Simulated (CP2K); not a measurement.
# AgF (SMILES [F][Ag]) at PBE0/TZV2P-MOLOPT-PBE0-GTH (core potential)

Aim: the vertical singlet–triplet gap of AgF at PBE0/TZV2P-MOLOPT-PBE0-GTH (core potential), from 2 runs. 

Program for the calculation: CP2K 2026.2.

1 further run of the same task is left out (set aside as unsound or not needed).

## 1. The system as given

The species is AgF (2 atoms), meant as a singlet with charge 0. SMILES: `[F][Ag]`. Geometry: relaxed at PBE0-D4/def2-TZVP.

Bond lengths: F1–Ag2 1.986 Å.

## 2. The energy at PBE0/TZV2P-MOLOPT-PBE0-GTH (core potential)

Contents of job.inp:

```
&FORCE_EVAL
   METHOD QS
   &DFT
      BASIS_SET_FILE_NAME BASIS_MOLOPT_UZH
      BASIS_SET_FILE_NAME BASIS_ADMM_UZH
      POTENTIAL_FILE_NAME POTENTIAL_UZH
      &QS
         METHOD GPW
         EPS_DEFAULT 1.0E-10
      &END QS
      &MGRID
         CUTOFF 400
         REL_CUTOFF 50
         NGRIDS 4
      &END MGRID
      &POISSON
         PERIODIC NONE
         POISSON_SOLVER MULTIPOLE
      &END POISSON
      &SCF
         SCF_GUESS ATOMIC
         EPS_SCF 1.0E-06
         MAX_SCF 100
         ADDED_MOS 10
         &DIAGONALIZATION
            ALGORITHM STANDARD
         &END DIAGONALIZATION
         &MIXING
            METHOD DIRECT_P_MIXING
            ALPHA 0.4
         &END MIXING
      &END SCF
      &XC
         &XC_FUNCTIONAL
            &PBE
               SCALE_X 0.75
               SCALE_C 1.0
            &END PBE
         &END XC_FUNCTIONAL
         &HF
            FRACTION 0.25
            &SCREENING
               EPS_SCHWARZ 1.0E-09
            &END SCREENING
            &MEMORY
               MAX_MEMORY 1050
            &END MEMORY
         &END HF
      &END XC
      &AUXILIARY_DENSITY_MATRIX_METHOD
         ADMM_TYPE ADMMS
         EXCH_CORRECTION_FUNC PBEX
      &END AUXILIARY_DENSITY_MATRIX_METHOD
      &PRINT
         &MOMENTS
            PERIODIC F
            REFERENCE COM
            MAX_MOMENT 1
         &END MOMENTS
         &MO ON
            ENERGIES T
            OCCUPATION_NUMBERS T
            NDIGITS 6
            &EACH
               QS_SCF 0
            &END EACH
            ADD_LAST NUMERIC
         &END MO
         &HIRSHFELD OFF
         &END HIRSHFELD
      &END PRINT
   &END DFT
   &SUBSYS
      &CELL
         ABC 8.7 7.6 7.8
         PERIODIC NONE
      &END CELL
      &COORD
         F      5.195250     3.495800     4.323550
         Ag     3.504750     4.104200     3.476450
      &END COORD
      &KIND F
         BASIS_SET ORB TZV2P-MOLOPT-PBE0-GTH-q7
         BASIS_SET AUX_FIT admm-tzp-q7
         POTENTIAL GTH-PBE0-q7
      &END KIND
      &KIND Ag
         BASIS_SET ORB TZV2P-MOLOPT-PBE0-GTH-q11
         BASIS_SET AUX_FIT admm-tzp-q11
         POTENTIAL GTH-PBE0-q11
      &END KIND
   &END SUBSYS
&END FORCE_EVAL
&GLOBAL
   PROJECT job
   RUN_TYPE ENERGY
   PRINT_LEVEL MEDIUM
&END GLOBAL
```

Run with:

```bash
$ OMP_NUM_THREADS=1 cp2k.psmp -i job.inp > job.out 2>&1
```

Output:

```text
CP2K| version string:                                       CP2K version 2026.2
[...]
 GLOBAL| Method name                                                        CP2K
[...]
 GLOBAL| Run type                                                         ENERGY
[...]
 DFT| Spin restricted Kohn-Sham (RKS) calculation                            RKS
 DFT| Multiplicity                                                             1
[...]
 DFT| Charge                                                                   0
[...]
 FUNCTIONAL| PBE:
 QS| Method:                                                                 GPW
[...]
 QS| Density cutoff [a.u.]:                                                200.0
[...]
 QS| Relative density cutoff [a.u.]:                                        25.0
[...]
                             - Atoms:                                          2
[...]
                             - Spherical basis functions:                     70
[...]
 Number of electrons:                                                         18
[...]
     1 P_Mix/Diag. 0.40E+00    3.1     0.87644179       -61.2547502181 -6.13E+01
[...]
    15 DIIS/Diag.  0.19E-05    2.1     0.00000089       -61.6627618502 -5.27E-12
  *** SCF run converged in    15 steps ***
[...]
  Overlap energy of the core charge distribution:               0.00000001384958
  Self energy of the core charge distribution:               -125.42396921970595
  Core Hamiltonian energy:                                     38.29461877810161
  Hartree energy:                                              35.68298090547626
  Exchange-correlation energy:                                 -8.06470101085715
  Hartree-Fock Exchange energy:                                -2.15169131710689
  Total energy:                                               -61.66276185024255
[...]
                     Mulliken Population Analysis
 #  Atom  Element  Kind  Atomic population                           Net charge
       1     F        1          7.664407                             -0.664407
       2     Ag       2         10.335593                              0.664407
 # Total charge                             18.000000                  0.000000
[...]
  Dipole moment [Debye]
    X= -0.4955362E+01 Y=  0.1800649E+01 Z= -0.2501518E+01  Total=      5.8357127
 ENERGY| Total FORCE_EVAL ( QS ) energy [hartree]            -61.662761850242553
[...]
```

Wall time 36 s (1 thread of Intel Xeon Platinum 8259CL at 2.50GHz (Skylake/Cascade Lake), shared host); peak memory 0.61 GiB.

## 3. The triplet at the same level

Contents of calc.inp:

```
&GLOBAL
   PROJECT calc
   RUN_TYPE ENERGY
   PRINT_LEVEL MEDIUM
&END GLOBAL

&FORCE_EVAL
   METHOD Quickstep
   &DFT
      BASIS_SET_FILE_NAME BASIS_MOLOPT_UZH
      BASIS_SET_FILE_NAME BASIS_ADMM_UZH
      POTENTIAL_FILE_NAME POTENTIAL_UZH
      MULTIPLICITY 3
      UKS T
      &QS
         METHOD GPW
         EPS_DEFAULT 1.0E-10
      &END QS
      &MGRID
         CUTOFF 400
         REL_CUTOFF 50
         NGRIDS 4
      &END MGRID
      &POISSON
         PERIODIC NONE
         POISSON_SOLVER MULTIPOLE
      &END POISSON
      &SCF
         SCF_GUESS ATOMIC
         EPS_SCF 1.0E-06
         MAX_SCF 30
         &OT
            MINIMIZER CG
            PRECONDITIONER FULL_SINGLE_INVERSE
         &END OT
         &OUTER_SCF
            EPS_SCF 1.0E-06
            MAX_SCF 10
         &END OUTER_SCF
      &END SCF
      &XC
         &XC_FUNCTIONAL
            &PBE
               SCALE_X 0.75
               SCALE_C 1.0
            &END PBE
         &END XC_FUNCTIONAL
         &HF
            FRACTION 0.25
            &SCREENING
               EPS_SCHWARZ 1.0E-09
            &END SCREENING
            &MEMORY
               MAX_MEMORY 1050
            &END MEMORY
         &END HF
      &END XC
      &AUXILIARY_DENSITY_MATRIX_METHOD
         ADMM_TYPE ADMMS
         EXCH_CORRECTION_FUNC PBEX
      &END AUXILIARY_DENSITY_MATRIX_METHOD
      &PRINT
         &MOMENTS
            PERIODIC F
            REFERENCE COM
            MAX_MOMENT 1
         &END MOMENTS
         &MO_CUBES
            NLUMO 5
            NHOMO -1
            WRITE_CUBE F
         &END MO_CUBES
         &HIRSHFELD OFF
         &END HIRSHFELD
      &END PRINT
   &END DFT
   &SUBSYS
      &CELL
         ABC 8.7 7.6 7.8
         PERIODIC NONE
      &END CELL
      &COORD
         F      5.195250     3.495800     4.323550
         Ag     3.504750     4.104200     3.476450
      &END COORD
      &KIND F
         BASIS_SET ORB TZV2P-MOLOPT-PBE0-GTH-q7
         BASIS_SET AUX_FIT admm-tzp-q7
         POTENTIAL GTH-PBE0-q7
      &END KIND
      &KIND Ag
         BASIS_SET ORB TZV2P-MOLOPT-PBE0-GTH-q11
         BASIS_SET AUX_FIT admm-tzp-q11
         POTENTIAL GTH-PBE0-q11
      &END KIND
   &END SUBSYS
&END FORCE_EVAL
```

Run with:

```bash
$ OMP_NUM_THREADS=1 cp2k.psmp -i calc.inp -o calc.out
```

Output:

```text
CP2K| version string:                                       CP2K version 2026.2
[...]
 GLOBAL| Method name                                                        CP2K
[...]
 GLOBAL| Run type                                                         ENERGY
[...]
 DFT| Spin unrestricted (spin-polarized) Kohn-Sham calculation               UKS
 DFT| Multiplicity                                                             3
[...]
 DFT| Charge                                                                   0
[...]
 FUNCTIONAL| PBE:
 QS| Method:                                                                 GPW
[...]
 QS| Density cutoff [a.u.]:                                                200.0
[...]
 QS| Relative density cutoff [a.u.]:                                        25.0
[...]
                             - Atoms:                                          2
[...]
                             - Spherical basis functions:                     70
[...]
 Number of electrons:                                                         10
[...]
     1 OT CG       0.80E-01    7.6     0.03328759       -61.3361003575 -6.13E+01
[...]
    11 OT CG       0.28E+00    6.4     0.00000064       -61.5620324364 -2.69E-10
  *** SCF run converged in    11 steps ***
[...]
  Overlap energy of the core charge distribution:               0.00000001384958
  Self energy of the core charge distribution:               -125.42396921970595
  Core Hamiltonian energy:                                     37.72227792723726
  Hartree energy:                                              36.19183956395487
  Exchange-correlation energy:                                 -7.93245357894014
  Hartree-Fock Exchange energy:                                -2.11972714275534
  Total energy:                                               -61.56203243635973
[...]
                     Mulliken Population Analysis
 #  Atom  Element  Kind  Atomic population (alpha,beta) Net charge  Spin moment
       1     F        1         3.923006     3.438767    -0.361773     0.484239
       2     Ag       2         6.076994     4.561233     0.361773     1.515761
 # Total charge and spin       10.000000     8.000000     0.000000     2.000000
[...]
  Dipole moment [Debye]
    X= -0.1224725E+01 Y=  0.4393712E+00 Z= -0.6114907E+00  Total=      1.4376783
[...]
 HOMO - LUMO gap [eV] :    3.942961
 ENERGY| Total FORCE_EVAL ( QS ) energy [hartree]            -61.562032436359729
[...]
```

Wall time 8 min (1 thread of Intel Xeon Platinum 8259CL at 2.50GHz (Skylake/Cascade Lake), shared host); peak memory 0.77 GiB.

## 4. Results

At PBE0/TZV2P-MOLOPT-PBE0-GTH (core potential):

```
                                        quantity         value
                           singlet: total energy  -61.66276 Eh
                          singlet: dipole moment        5.84 D
                            singlet: HOMO energy      -7.91 eV
                            singlet: LUMO energy      -2.98 eV
                          singlet: HOMO–LUMO gap       4.93 eV
                           triplet: total energy  -61.56203 Eh
                          triplet: dipole moment        1.44 D
     triplet: HOMO energy (highest over α and β)      -5.81 eV
                                   triplet: ⟨S²⟩         2.005
vertical energy of the triplet above the singlet      2.741 eV
```

In words: At this shape the triplet lies 2.74 eV (264 kJ/mol) above the singlet.
